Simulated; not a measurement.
# Sc2AlN3: one candidate of a structure search, part 2 of 4

Where does this trial cell of Sc2AlN3 go when cell and atoms are let free, and does the end survive a random kick?

DFT PBE, scalar-relativistic, plane waves, PAW. Earlier steps stand in the parts before.

## (3) Coarse relaxation

Contents of input.yaml:

```yaml
crystal:
  lattice:
    - [-1.70002902, 1.70002902, 7.21261231]
    - [1.70002902, -1.70002902, 7.21261231]
    - [1.70002902, 1.70002902, -7.21261231]
  atoms:
    - { symbol: Sc, position: [0.83333333, 0.83333333, 0.0] }
    - { symbol: Sc, position: [0.16666667, 0.16666667, 0.0] }
    - { symbol: Al, position: [0.5, 0.5, 0.0] }
    - { symbol: "N", position: [0.66666667, 0.66666667, 0.0] }
    - { symbol: "N", position: [0.0, 0.0, 0.0] }
    - { symbol: "N", position: [0.33333333, 0.33333333, 0.0] }
basis:
  ecutwfc: 420
kpoints:
  mp_grid: { grid: [8, 8, 8] }
hamiltonian:
  xc: pbe
scf:
  occupations: { method: gaussian, width: 0.1 }
  lower_state_search: "off"
output:
  forces: true
  stress: true
  eigenvalues: true
relax:
  adjacent_minimum: "off"
  f_tol: 0.04
  max_steps: 70
  cell: { stress_tol: 0.4 }
```

Command:

```sh
> dft run input.yaml --threads 1 --pin off --max-ram 2560MiB --backend cpu --events-out ev --progress --plain --runs-dir out
```

What it wrote:

```text
Warning: RAYON_NUM_THREADS=1 ignored (pool sized by the plan → 1); use --threads N
basis.fft_grid_basis auto: the FFT boxes are laid along the combinations [[1, 0, 1], [0, 1, 1], [0, 0, 1]] of the cell's own vectors, 3.400, 3.400 and 7.603 Å long. The dense box has 24×24×54 points. Along the cell's own vectors, as sized, it would have 54×54×54, 5.06 times as many. Of the 16 symmetry operations that the crystal satisfies within crystal.symmetry.tolerance (time reversal apart; of a slab, those that keep its plane) the dense box along the cell's own vectors carries 16, and the one as laid loses 12 of those. basis.fft_grid_basis: typed keeps the cell's own vectors: state it where this run's energies or levels are differenced outside the engine with another run's, or held beside a run that keeps those vectors.
Engine: dft, x86_64-unknown-linux-gnu
Pseudopotentials: kind: paw
Pseudopotential: Sc, paw, valence charge 11, recommended cutoff 420 eV (normal), Sc.paw
Pseudopotential: Al, paw, valence charge 3, recommended cutoff 420 eV (normal), Al.paw
Pseudopotential: N, paw, valence charge 5, recommended cutoff 420 eV (normal), N.paw
Functional definition: PBE
  parameter kappa = 0.804
  parameter beta = 0.06672455060314922
  exchange = pbe_x(kappa = kappa, mu = beta*pi^2/3)
  correlation = pbe_c(beta = beta)
Crystal: 6 atoms, lattice volume = 83.381 Å³
Basis set: ecut = 420 eV, 1649 PW (Γ), FFT grids on a1+a3, a2+a3, a3, exchange–correlation on 48×48×108 points (8 copies of the dense FFT grid, shifted against one another)
Bands: 26, of which v1, the nominal top of the filled ones, is band 20 counted from 1 (19 counted from 0)
Symmetry: 16 space group operations
Space group: I4/mmm (ITA 139), of the structure as read, at distance tolerance 4.4e-5 Å
k-points: 59 of 512
Non-local potential: Sc, projectors of the file, l = 0: 3, l = 1: 2, l = 2: 3, l = 3: 1
Non-local potential: Al, projectors of the file, l = 0: 2, l = 1: 2, l = 2: 1
Non-local potential: N, projectors of the file, l = 0: 2, l = 1: 2, l = 2: 1
PAW form: soft (Blöchl's): semilocal exchange-correlation on the pseudo side does not see the compensation charge
PAW one-centre angular grid: Sc, 590 points (default); XC on 64 Gauss nodes
PAW one-centre angular grid: Al, 110 points (default); XC on 64 Gauss nodes
PAW one-centre angular grid: N, 110 points (default); XC on 64 Gauss nodes
Initial density: superposition of atomic densities (neutral atoms: chi_scale 0, normalization atom), corrected by the library's trained network
Initial wavefunctions: pseudopotential atomic-orbital guess
Functional: x = pbe(κ = 0.804, μ = 0.2195149727645171), c = pbe(β = 0.06672455060314922)
SCF iter   1: F=—  HF=-5967.895394 eV  |F-HF|=—  |Δ(HF+E_count)|=         —  Δρ=1.78e-3  dr2=3.77e-3  ethr=1.77e-3  ⟨swp⟩=4.4  Hψ=6330  notcnv=0
preconditioner: auto → Resta (q_TF=auto, 2.414 Å⁻¹)  ε∞=7.4  [insulator: Δε(μ)=0.642 eV  Ē_g=7.896 eV  σ=0.100 eV  W_gap=1.00  n_scr=20 (ndim 8)  ℏωp=19.9 eV  f_vac=0.000  D(μ)=0.00/eV (n_scr^D=0)  ε∞_Penn≈7.4]
SCF iter   2: F=—  HF=-5967.894458 eV  |F-HF|=—  |Δ(HF+E_count)|=   9.36e-4  Δρ=9.16e-4  dr2=5.96e-4  ethr=9.43e-6  ⟨swp⟩=1.7  Hψ=2668  notcnv=0
SCF iter   3: F=—  HF=-5967.894516 eV  |F-HF|=—  |Δ(HF+E_count)|=   5.83e-5  Δρ=4.22e-4  dr2=2.06e-4  ethr=1.49e-6  ⟨swp⟩=2.0  Hψ=1991  notcnv=0
SCF iter   4: F=—  HF=-5967.894521 eV  |F-HF|=—  |Δ(HF+E_count)|=   4.96e-6  Δρ=1.36e-4  dr2=2.13e-5  ethr=5.15e-7  ⟨swp⟩=2.0  Hψ=1922  notcnv=0
SCF iter   5: F=—  HF=-5967.894587 eV  |F-HF|=—  |Δ(HF+E_count)|=   6.61e-5  Δρ=9.37e-5  dr2=8.03e-6  ethr=5.33e-8  ⟨swp⟩=2.0  Hψ=2092  notcnv=0
SCF iter   6: F=—  HF=-5967.894586 eV  |F-HF|=—  |Δ(HF+E_count)|=   1.12e-6  Δρ=2.28e-5  dr2=4.08e-7  ethr=2.01e-8  ⟨swp⟩=2.0  Hψ=2063  notcnv=0
SCF iter   7: F=-5967.894586 eV  HF=-5967.894586 eV  |F-HF|=5.99e-9  |Δ(HF+E_count)|=   1.30e-7  Δρ=4.21e-6  dr2=1.14e-8  ethr=2.50e-10  ⟨swp⟩=7.5  Hψ=5885  notcnv=0
SCF 1 converged in 7 iterations: F = -5967.894586 eV  dr2 = 1.14e-8
relax step   1: F+E_penalty+E_count = -5967.89458590 eV  Δ(F+E_penalty+E_count) = +0.000e0 eV  max|allowed force component| = 4.441e-1 eV/Å  Δτ_max = 0.0000 Å  P = -31.523 GPa  Ω = 83.381 Å³  (7 SCF iters, dr2 threshold 1.00e-7 eV, accepted)
Crystal: 6 atoms, lattice volume = 71.899 Å³
Basis set: ecut = 420 eV, 1403 PW (Γ), FFT grids on a1+a3, a2+a3, a3, exchange–correlation on 48×48×108 points (8 copies of the dense FFT grid, shifted against one another)
Initial density: handed on by an earlier stage of this run
Initial wavefunctions: those handed on with the density
iter 1 solved again at ethr=8.82e-4 eV; its pass at ethr=3.10e-3 eV (dr2=3.53e-1 eV) is discarded
SCF iter   1: F=—  HF=-5969.919271 eV  |F-HF|=—  |Δ(HF+E_count)|=         —  Δρ=1.77e-2  dr2=3.54e-1  ethr=8.82e-4  ⟨swp⟩=1.0  Hψ=9129  notcnv=0
preconditioner: auto → Resta (q_TF=auto, 2.474 Å⁻¹)  ε∞=7.0  [insulator: Δε(μ)=0.627 eV  Ē_g=8.777 eV  σ=0.100 eV  W_gap=1.00  n_scr=20 (ndim 8)  ℏωp=21.5 eV  f_vac=0.000  D(μ)=0.00/eV (n_scr^D=0)  ε∞_Penn≈7.0]
SCF iter   2: F=—  HF=-5969.845550 eV  |F-HF|=—  |Δ(HF+E_count)|=   7.37e-2  Δρ=6.46e-3  dr2=5.96e-2  ethr=8.82e-4  ⟨swp⟩=2.0  Hψ=2525  notcnv=0
SCF iter   3: F=—  HF=-5969.834940 eV  |F-HF|=—  |Δ(HF+E_count)|=   1.06e-2  Δρ=3.15e-3  dr2=1.74e-2  ethr=1.49e-4  ⟨swp⟩=2.0  Hψ=2286  notcnv=0  defer=61
SCF iter   4: F=—  HF=-5969.830952 eV  |F-HF|=—  |Δ(HF+E_count)|=   3.99e-3  Δρ=1.11e-3  dr2=8.11e-4  ethr=4.36e-5  ⟨swp⟩=2.0  Hψ=2014  notcnv=0  defer=61
SCF iter   5: F=—  HF=-5969.830909 eV  |F-HF|=—  |Δ(HF+E_count)|=   4.25e-5  Δρ=5.32e-4  dr2=2.53e-4  ethr=2.03e-6  ⟨swp⟩=2.0  Hψ=2292  notcnv=0  defer=61
SCF iter   6: F=—  HF=-5969.830928 eV  |F-HF|=—  |Δ(HF+E_count)|=   1.86e-5  Δρ=1.39e-4  dr2=1.34e-5  ethr=6.32e-7  ⟨swp⟩=2.0  Hψ=2129  notcnv=0  defer=61
SCF iter   7: F=-5969.830929 eV  HF=-5969.830929 eV  |F-HF|=5.65e-8  |Δ(HF+E_count)|=   1.37e-6  Δρ=2.52e-5  dr2=4.38e-7  ethr=1.50e-9  ⟨swp⟩=7.4  Hψ=6978  notcnv=0
SCF 2 converged in 7 iterations: F = -5969.830929 eV  dr2 = 4.38e-7
relax step   2: F+E_penalty+E_count = -5969.83092906 eV  Δ(F+E_penalty+E_count) = -1.936e0 eV  max|allowed force component| = 6.225e-1 eV/Å  Δτ_max = 0.0222 Å  P = -19.063 GPa  Ω = 71.899 Å³  energy of the carried Pulay correction = +2.500e-2 eV  (7 SCF iters, dr2 threshold 6.00e-7 eV, accepted)
Crystal: 6 atoms, lattice volume = 62.278 Å³
Basis set: ecut = 420 eV, 1249 PW (Γ), FFT grids on a1+a3, a2+a3, a3, exchange–correlation on 48×48×108 points (8 copies of the dense FFT grid, shifted against one another)
iter 1 solved again at ethr=9.38e-4 eV; its pass at ethr=3.10e-3 eV (dr2=3.75e-1 eV) is discarded
SCF iter   1: F=—  HF=-5970.535920 eV  |F-HF|=—  |Δ(HF+E_count)|=         —  Δρ=2.29e-2  dr2=3.77e-1  ethr=9.38e-4  ⟨swp⟩=1.0  Hψ=9398  notcnv=0
preconditioner: auto → Resta (q_TF=auto, 2.534 Å⁻¹)  ε∞=3.9  [insulator: Δε(μ)=0.449 eV  Ē_g=16.686 eV  σ=0.100 eV  W_gap=1.00  n_scr=20 (ndim 8)  ℏωp=28.2 eV  f_vac=0.000  D(μ)=0.00/eV (n_scr^D=0)  ε∞_Penn≈3.9]
SCF iter   2: F=—  HF=-5970.446215 eV  |F-HF|=—  |Δ(HF+E_count)|=   8.97e-2  Δρ=8.00e-3  dr2=4.60e-2  ethr=9.38e-4  ⟨swp⟩=2.0  Hψ=2580  notcnv=0
SCF iter   3: F=—  HF=-5970.436989 eV  |F-HF|=—  |Δ(HF+E_count)|=   9.23e-3  Δρ=3.65e-3  dr2=1.05e-2  ethr=1.15e-4  ⟨swp⟩=2.5  Hψ=2741  notcnv=0  defer=56
SCF iter   4: F=—  HF=-5970.435222 eV  |F-HF|=—  |Δ(HF+E_count)|=   1.77e-3  Δρ=1.88e-3  dr2=2.79e-3  ethr=2.63e-5  ⟨swp⟩=1.1  Hψ=1505  notcnv=0  defer=56
SCF iter   5: F=—  HF=-5970.434664 eV  |F-HF|=—  |Δ(HF+E_count)|=   5.58e-4  Δρ=4.97e-4  dr2=2.14e-4  ethr=6.96e-6  ⟨swp⟩=2.0  Hψ=2140  notcnv=0  defer=56
SCF iter   6: F=—  HF=-5970.434611 eV  |F-HF|=—  |Δ(HF+E_count)|=   5.36e-5  Δρ=1.08e-4  dr2=4.87e-6  ethr=5.35e-7  ⟨swp⟩=2.0  Hψ=1990  notcnv=0  defer=56
SCF iter   7: F=-5970.434613 eV  HF=-5970.434613 eV  |F-HF|=1.03e-7  |Δ(HF+E_count)|=   2.66e-6  Δρ=2.32e-5  dr2=2.27e-7  ethr=1.50e-9  ⟨swp⟩=8.0  Hψ=6976  notcnv=0
the search or the solves at the SCF's close seem to have found levels that the self-consistency loop had missed (the run counts 1). By its estimate they hold under 1e-12 electrons; where the run keeps them, the occupations were computed again with them
SCF 3 converged in 7 iterations: F = -5970.434613 eV  dr2 = 2.27e-7
relax step   3: F+E_penalty+E_count = -5970.43461345 eV  Δ(F+E_penalty+E_count) = -6.037e-1 eV  max|allowed force component| = 3.770e-1 eV/Å  Δτ_max = 0.0883 Å  P = +5.196 GPa  Ω = 62.278 Å³  energy of the carried Pulay correction = +4.899e-2 eV  (7 SCF iters, dr2 threshold 6.00e-7 eV, accepted)
Crystal: 6 atoms, lattice volume = 64.008 Å³
Basis set: ecut = 420 eV, 1273 PW (Γ), FFT grids on a1+a3, a2+a3, a3, exchange–correlation on 48×48×108 points (8 copies of the dense FFT grid, shifted against one another)
iter 1 solved again at ethr=9.58e-5 eV; its pass at ethr=3.10e-3 eV (dr2=3.83e-2 eV) is discarded
SCF iter   1: F=—  HF=-5970.470455 eV  |F-HF|=—  |Δ(HF+E_count)|=         —  Δρ=5.65e-3  dr2=3.92e-2  ethr=9.58e-5  ⟨swp⟩=1.0  Hψ=8925  notcnv=0
preconditioner: auto → Resta (q_TF=auto, 2.523 Å⁻¹)  ε∞=3.8  [insulator: Δε(μ)=0.297 eV  Ē_g=16.531 eV  σ=0.100 eV  W_gap=0.96  n_scr=20 (ndim 8)  ℏωp=27.8 eV  f_vac=0.000  D(μ)=0.01/eV (n_scr^D=0)  ε∞_Penn≈3.8]
SCF iter   2: F=—  HF=-5970.462338 eV  |F-HF|=—  |Δ(HF+E_count)|=   8.12e-3  Δρ=2.08e-3  dr2=3.44e-3  ethr=9.58e-5  ⟨swp⟩=2.0  Hψ=2161  notcnv=0
SCF iter   3: F=—  HF=-5970.461622 eV  |F-HF|=—  |Δ(HF+E_count)|=   7.16e-4  Δρ=8.24e-4  dr2=5.60e-4  ethr=8.61e-6  ⟨swp⟩=2.0  Hψ=2090  notcnv=0
SCF iter   4: F=—  HF=-5970.461505 eV  |F-HF|=—  |Δ(HF+E_count)|=   1.17e-4  Δρ=2.98e-4  dr2=2.76e-5  ethr=1.40e-6  ⟨swp⟩=2.0  Hψ=2070  notcnv=0
SCF iter   5: F=—  HF=-5970.461511 eV  |F-HF|=—  |Δ(HF+E_count)|=   5.76e-6  Δρ=7.17e-5  dr2=4.15e-6  ethr=6.90e-8  ⟨swp⟩=2.1  Hψ=2099  notcnv=0
SCF iter   6: F=-5970.461510 eV  HF=-5970.461510 eV  |F-HF|=1.83e-7  |Δ(HF+E_count)|=   7.12e-8  Δρ=3.21e-5  dr2=4.94e-7  ethr=1.50e-9  ⟨swp⟩=3.6  Hψ=6243  notcnv=0
SCF 4 converged in 6 iterations: F = -5970.461510 eV  dr2 = 4.94e-7
relax step   4: F+E_penalty+E_count = -5970.46151030 eV  Δ(F+E_penalty+E_count) = -2.690e-2 eV  max|allowed force component| = 1.945e-1 eV/Å  Δτ_max = 0.0234 Å  P = -0.364 GPa  Ω = 64.008 Å³  energy of the carried Pulay correction = +4.444e-2 eV  (6 SCF iters, dr2 threshold 6.00e-7 eV, accepted)
Crystal: 6 atoms, lattice volume = 63.968 Å³
iter 1 solved again at ethr=3.31e-6 eV; its pass at ethr=3.10e-3 eV (dr2=1.32e-3 eV) is discarded
SCF iter   1: F=—  HF=-5970.465367 eV  |F-HF|=—  |Δ(HF+E_count)|=         —  Δρ=1.12e-3  dr2=1.41e-3  ethr=3.31e-6  ⟨swp⟩=2.3  Hψ=7898  notcnv=0
preconditioner: auto → Resta (q_TF=auto, 2.523 Å⁻¹)  ε∞=3.8  [insulator: Δε(μ)=0.330 eV  Ē_g=16.531 eV  σ=0.100 eV  W_gap=0.98  n_scr=20 (ndim 8)  ℏωp=27.9 eV  f_vac=0.000  D(μ)=0.01/eV (n_scr^D=0)  ε∞_Penn≈3.8]
SCF iter   2: F=—  HF=-5970.465054 eV  |F-HF|=—  |Δ(HF+E_count)|=   3.13e-4  Δρ=5.47e-4  dr2=2.15e-4  ethr=3.31e-6  ⟨swp⟩=2.0  Hψ=1989  notcnv=0
SCF iter   3: F=—  HF=-5970.464979 eV  |F-HF|=—  |Δ(HF+E_count)|=   7.48e-5  Δρ=2.65e-4  dr2=4.70e-5  ethr=5.38e-7  ⟨swp⟩=2.0  Hψ=2181  notcnv=0
SCF iter   4: F=—  HF=-5970.464970 eV  |F-HF|=—  |Δ(HF+E_count)|=   8.96e-6  Δρ=6.99e-5  dr2=2.24e-6  ethr=1.18e-7  ⟨swp⟩=2.0  Hψ=2175  notcnv=0
SCF iter   5: F=—  HF=-5970.464970 eV  |F-HF|=—  |Δ(HF+E_count)|=   1.57e-8  Δρ=3.01e-5  dr2=7.30e-7  ethr=1.50e-9  ⟨swp⟩=5.8  Hψ=6403  notcnv=0
SCF iter   6: F=-5970.464970 eV  HF=-5970.464970 eV  |F-HF|=6.34e-10  |Δ(HF+E_count)|=   1.37e-7  Δρ=6.22e-6  dr2=1.37e-8  ethr=1.50e-9  ⟨swp⟩=4.0  Hψ=4222  notcnv=0
SCF 5 converged in 6 iterations: F = -5970.464970 eV  dr2 = 1.37e-8
relax step   5: F+E_penalty+E_count = -5970.46496994 eV  Δ(F+E_penalty+E_count) = -3.460e-3 eV  max|allowed force component| = 2.474e-2 eV/Å  Δτ_max = 0.0141 Å  P = -0.213 GPa  Ω = 63.968 Å³  energy of the carried Pulay correction = +4.455e-2 eV  (6 SCF iters, dr2 threshold 6.00e-7 eV, accepted)
Crystal: 6 atoms, lattice volume = 63.899 Å³
iter 1 solved again at ethr=9.93e-7 eV; its pass at ethr=3.10e-3 eV (dr2=3.97e-4 eV) is discarded
SCF iter   1: F=—  HF=-5970.465630 eV  |F-HF|=—  |Δ(HF+E_count)|=         —  Δρ=6.66e-4  dr2=4.38e-4  ethr=9.93e-7  ⟨swp⟩=2.4  Hψ=8465  notcnv=0
preconditioner: auto → Resta (q_TF=auto, 2.523 Å⁻¹)  ε∞=3.8  [insulator: Δε(μ)=0.322 eV  Ē_g=16.533 eV  σ=0.100 eV  W_gap=0.98  n_scr=20 (ndim 8)  ℏωp=27.9 eV  f_vac=0.000  D(μ)=0.01/eV (n_scr^D=0)  ε∞_Penn≈3.8]
SCF iter   2: F=—  HF=-5970.465505 eV  |F-HF|=—  |Δ(HF+E_count)|=   1.25e-4  Δρ=3.08e-4  dr2=5.61e-5  ethr=9.93e-7  ⟨swp⟩=2.0  Hψ=2141  notcnv=0
SCF iter   3: F=—  HF=-5970.465489 eV  |F-HF|=—  |Δ(HF+E_count)|=   1.56e-5  Δρ=1.40e-4  dr2=1.31e-5  ethr=1.40e-7  ⟨swp⟩=2.0  Hψ=2096  notcnv=0
SCF iter   4: F=-5970.465486 eV  HF=-5970.465486 eV  |F-HF|=1.97e-7  |Δ(HF+E_count)|=   3.40e-6  Δρ=3.24e-5  dr2=5.53e-7  ethr=1.50e-9  ⟨swp⟩=3.5  Hψ=6100  notcnv=0
SCF 6 converged in 4 iterations: F = -5970.465486 eV  dr2 = 5.53e-7
relax step   6: F+E_penalty+E_count = -5970.46548574 eV  Δ(F+E_penalty+E_count) = -5.158e-4 eV  max|allowed force component| = 1.532e-2 eV/Å  Δτ_max = 0.0037 Å  P = +0.070 GPa  Ω = 63.899 Å³  energy of the carried Pulay correction = +4.472e-2 eV  (4 SCF iters, dr2 threshold 6.00e-7 eV, accepted)
Basis set: ecut = 420 eV, 1273 PW (Γ), FFT grids on a1+a3, a2+a3, a3, exchange–correlation on 48×48×96 points (8 copies of the dense FFT grid, shifted against one another)
Initial wavefunctions: pseudopotential atomic-orbital guess (no wavefunctions were taken with the density)
iter 1 solved again at ethr=1.00e-7 eV; its pass at ethr=3.10e-3 eV (dr2=4.01e-5 eV) is discarded
SCF iter   1: F=—  HF=-5970.450935 eV  |F-HF|=—  |Δ(HF+E_count)|=         —  Δρ=6.54e-4  dr2=3.71e-5  ethr=1.00e-7  ⟨swp⟩=2.8  Hψ=9850  notcnv=0
preconditioner: auto → Resta (q_TF=auto, 2.523 Å⁻¹)  ε∞=3.8  [insulator: Δε(μ)=0.315 eV  Ē_g=16.530 eV  σ=0.100 eV  W_gap=0.97  n_scr=20 (ndim 8)  ℏωp=27.9 eV  f_vac=0.000  D(μ)=0.01/eV (n_scr^D=0)  ε∞_Penn≈3.8]
SCF iter   2: F=—  HF=-5970.451150 eV  |F-HF|=—  |Δ(HF+E_count)|=   2.16e-4  Δρ=3.34e-4  dr2=1.24e-5  ethr=9.27e-8  ⟨swp⟩=2.0  Hψ=2242  notcnv=0
SCF iter   3: F=—  HF=-5970.451174 eV  |F-HF|=—  |Δ(HF+E_count)|=   2.35e-5  Δρ=1.39e-4  dr2=1.55e-6  ethr=3.11e-8  ⟨swp⟩=2.0  Hψ=1976  notcnv=0
SCF iter   4: F=—  HF=-5970.451179 eV  |F-HF|=—  |Δ(HF+E_count)|=   5.57e-6  Δρ=1.09e-5  dr2=6.64e-8  ethr=3.87e-9  ⟨swp⟩=2.0  Hψ=2242  notcnv=0
SCF iter   5: F=—  HF=-5970.451179 eV  |F-HF|=—  |Δ(HF+E_count)|=   4.15e-9  Δρ=4.19e-6  dr2=6.22e-9  ethr=1.66e-10  ⟨swp⟩=2.0  Hψ=2210  notcnv=0
SCF iter   6: F=-5970.451179 eV  HF=-5970.451179 eV  |F-HF|=1.00e-10  |Δ(HF+E_count)|=   2.54e-9  Δρ=1.07e-6  dr2=4.27e-10  ethr=9.60e-12  ⟨swp⟩=4.0  Hψ=4558  notcnv=0
SCF 7 converged in 6 iterations: F = -5970.451179 eV  dr2 = 4.27e-10
relax step   7: F+E_penalty+E_count = -5970.45117931 eV  Δ(F+E_penalty+E_count) = +1.431e-2 eV  max|allowed force component| = 1.589e-2 eV/Å  Δτ_max = 0.0000 Å  P = -0.329 GPa  Ω = 63.899 Å³  stress off target by 3.76e-1 GPa  SCF on the basis re-selected at this cell (its energy is not comparable with the rows above)  (6 SCF iters)
basis re-selected at this cell: Δ(F+E_penalty+E_count) = +1.431e-2 eV, ΔP = -0.398 GPa vs the last step (what re-selecting the basis moved, of the pressure what is left beyond the Pulay correction that the steps carried, after the strain that the cell walked since its last selection, with what the two solves' SCF thresholds leave and, on support functions, any second-order correction that the steps lacked; it is no measure of the basis error at this ecutwfc). The dense FFT grid was sized anew with the basis: this SCF ran on 24×24×48 points, the steps before it on 24×24×54, so part of this shift can come from that change (see relax.cell in the input reference). This SCF's stress stands 3.76e-1 GPa from its target on what of the cell is left free (relax.cell.stress_tol is 4.00e-1 GPa) and its largest allowed force component is 1.59e-2 eV/Å (relax.f_tol is 4.00e-2 eV/Å): within both
SCF converged after 6 iterations
Free energy (F): -5970.451179 eV
Harris-Foulkes:  -5970.451179 eV  (|F-HF|=1.00e-10)
Internal energy: -5970.451135 eV  (E = F + TS)
E sigma→0 (E₀):  -5970.451157 eV
Entropy (-TS):   -0.000045 eV (-0.007 meV/atom)
Fermi energy:    12.091798 eV
--- Per-component energies (eV) ---
  E_band       = -168.152307
  E_kinetic    = 949.000498
  E_local      = -2036.123788  (includes V_loc(G=0)·N_el)
  E_nonlocal   = 303.843414
  E_hartree    = 715.323996
  E_xc         = -435.962697
  E_vxc        = -526.401561  (∫ρ·V_xc dr)
  E_paw        = -2757.402100  (= ΣΔE_a)
  E_vpaw       = -289.118586  (= ΣTr[D̂ρ^β])
  E_aug_tail   = 0.000292  (compensation charges beyond the density's cutoff)
  E_ewald      = -2709.130749
  E_smearing   = -0.000045  (= −TS)
  E_closure    = 0.000000  (closes the sum)
  Σ components = -5970.451179   (vs F -5970.451179, Δ=0.00e0)
--- Forces (eV/Å), atoms counted from 1 ---
  atom   1  Sc     0.00000000     0.00000000    -0.01589241
  atom   2  Sc     0.00000000     0.00000000     0.01589241
  atom   3  Al    -0.00000000     0.00000000     0.00000000
  atom   4  N     -0.00000000     0.00000000     0.00044024
  atom   5  N      0.00000000     0.00000000     0.00000000
  atom   6  N     -0.00000000    -0.00000000    -0.00044024
  max |Σ_I F_I| component: 1.30e-18 eV/Å
--- Stress (GPa, compression-positive) ---
       -0.305269       0.000000       0.000000
        0.000000      -0.305269       0.000000
       -0.000000       0.000000      -0.375550
  P = ⅓ Tr σ = -0.3287 GPa (-3.287 kbar)
--- Band table (eV; the first three rows and the last of 59) ---
  k-point 0: bands = ["-36.1953", "-36.1325", "-15.0993", "-14.7855", "-14.7257", "-14.7257", "-14.6293", "-14.6293", "-3.1304", "-1.6081", "-1.1333", "7.4202", "7.7210", "9.7558", "9.7558", "11.1746", "11.1746", "11.7585", "11.9333", "11.9333", "12.3749", "13.2905", "15.0696", "15.0696", "15.2512", "16.0306"]
  k-point 1: bands = ["-36.1791", "-36.1252", "-15.0777", "-14.8615", "-14.7788", "-14.7064", "-14.7051", "-14.6728", "-2.7987", "-1.3452", "-0.9500", "7.0865", "7.5111", "8.9881", "9.9294", "10.0113", "10.2475", "10.3791", "11.3748", "11.4420", "13.8766", "14.5393", "14.6118", "15.7830", "15.9346", "16.5322"]
  k-point 2: bands = ["-36.1400", "-36.1081", "-15.0477", "-14.9477", "-14.9058", "-14.8361", "-14.7772", "-14.7251", "-2.0331", "-0.9794", "-0.7063", "6.4419", "7.6954", "7.7767", "8.4428", "9.1381", "9.5272", "10.3206", "10.8529", "10.9668", "13.6663", "15.7409", "15.9435", "16.3803", "16.5814", "16.8576"]
  k-point 58: bands = ["-36.1947", "-36.1331", "-15.0605", "-14.8278", "-14.7270", "-14.7270", "-14.6280", "-14.6280", "-2.7756", "-2.0823", "-1.1314", "7.6440", "9.1342", "9.5053", "9.8203", "9.8203", "11.3723", "11.3723", "11.4489", "11.4489", "12.2495", "13.5024", "15.6010", "15.9398", "15.9398", "16.0480"]
--- Relaxed structure (6 steps of the walk, 6 accepted, 1 SCFs on fresh bases) ---
  F+E_penalty+E_count = -5970.45117931 eV   max|allowed force component| = 1.589e-2 eV/Å   (the final SCF, on the basis selected at the relaxed cell)
  cell:  # Å, volume = 63.8994 Å³
    - [-1.563202793263997, 1.563202793263997, 6.537415172164091]
    - [1.563202793263997, -1.563202793263997, 6.537415172164091]
    - [1.563202793263997, 1.563202793263997, -6.537415172164091]
  atoms:
    - { symbol: Sc, position: [0.8376714137613156, 0.8376714137613156, -6.425249551989552e-33] }
    - { symbol: Sc, position: [0.16232858623868437, 0.16232858623868437, -2.7390069786211075e-33] }
    - { symbol: Al, position: [0.5, 0.5, 6.603297813648221e-33] }
    - { symbol: N, position: [0.6591926639726033, 0.6591926639726033, -1.884506843321147e-33] }
    - { symbol: N, position: [-1.4029896300542132e-19, -1.4029896300542915e-19, -7.83929793136978e-33] }
    - { symbol: N, position: [0.34080733602739693, 0.34080733602739693, 8.043414500813865e-35] }
```

Wall time 22 s (1 thread of AMD EPYC 9R45 (Zen 5), shared host); peak memory 0.46 GiB.

Step by step:

| step | energy from step 1 (eV/cell) | largest force component (eV/Å) | pressure (GPa) | volume (Å³) |
| --- | --- | --- | --- | --- |
| 1 | 0.0000 | 0.4441 | -31.52 | 83.38 |
| 2 | -1.9363 | 0.6225 | -19.06 | 71.90 |
| 3 | -2.5400 | 0.3770 | 5.20 | 62.28 |
| 4 | -2.5669 | 0.1945 | -0.36 | 64.01 |
| 5 | -2.5704 | 0.0247 | -0.21 | 63.97 |
| 6 | -2.5709 | 0.0153 | 0.07 | 63.90 |
| 7 | -2.5566 | 0.0159 | -0.33 | 63.90 |

Step 1 is the start. Step 7 repeats the geometry before it on a plane-wave basis chosen anew for that cell, so its energy need not be comparable with the rows above.

Lengths and angles in the start's conventional setting:

|  | before | after | change |
| --- | --- | --- | --- |
| a (Å) | 3.400 | 3.126 | -8.0 % |
| b (Å) | 3.400 | 3.126 | -8.0 % |
| c (Å) | 14.425 | 13.075 | -9.4 % |
| volume (Å³/atom) | 13.90 | 10.65 | -23.4 % |
| shortest distance (Å) | 2.404 | 2.081 | -13.4 % |
| space group (0.01 Å) | I4/mmm | I4/mmm | same |

The run keeps the 16 symmetry operations of the start, so it could not have lowered the symmetry.

(Part 2 of 4 ends here.)
